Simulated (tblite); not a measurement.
# C5H11BF3OP: the cost of one run

Programs: tblite 0.8.0 and PySCF 2.14.0, with density-fitted response routines of our own. Each step states its level of theory. These are calculated values for one molecule in the gas phase, unless marked as measured. Atoms count from 0, in the outputs and in this text.

### Step 1. Starting geometry

22 atoms, charge 0, multiplicity 1; geometry from: force field or distance geometry start.

Bonds of the start (Å): B0–P1 1.88, P1–C2 1.77, C2–F3 1.39, C2–F4 1.39, C2–F5 1.39, P1–C6 1.80, C6–C7 1.52, C7–O8 1.38, O8–C9 1.40, C7–C10 1.52, C10–P1 1.80, B0–H11 1.20, B0–H12 1.20, B0–H13 1.17, C6–H14 1.10, C6–H15 1.11, C7–H16 1.11, C9–H17 1.11, C9–H18 1.10, C9–H19 1.11, C10–H20 1.11, C10–H21 1.12.

### Step 2. Relaxing the molecule with GFN2-xTB

What the job is given:

```
{"job": {"kind": "relax", "xc": "GFN2-xTB", "basis": "xTB"}, "charge": 0, "multiplicity": 1}
B     -2.102700    -1.068700     0.847100
P     -1.225100     0.345300    -0.017900
C     -2.172600     1.782500    -0.441700
F     -3.465500     1.664500     0.054900
F     -1.583300     2.897400     0.152600
F     -2.190800     1.978100    -1.817600
C      0.017100    -0.221800    -1.183900
C      1.062500    -0.339200    -0.091700
O      2.326300     0.039000    -0.479900
C      3.217800    -0.898100     0.053600
C      0.384200     0.829200     0.614100
H     -1.995900    -2.032900     0.137800
H     -3.265400    -0.781200     0.925800
H     -1.628500    -1.355700     1.881700
H     -0.155800    -1.219300    -1.617500
H      0.236800     0.517000    -1.977600
H      1.047600    -1.261000     0.518000
H      4.266000    -0.658600    -0.219100
H      2.953500    -1.886800    -0.351100
H      3.032300    -0.899100     1.149500
H      0.522200     0.798100     1.717300
H      0.708800     1.790600     0.144900
```

The run is started by

```bash
$ OMP_NUM_THREADS=1 python probes_run.py task.json out
```

The driver reads the jobs from task.json and runs them one after another.

**Question.** How long does this first job take on 1 thread of Intel Xeon 6975P-C, shared host?

About 1.4 s.
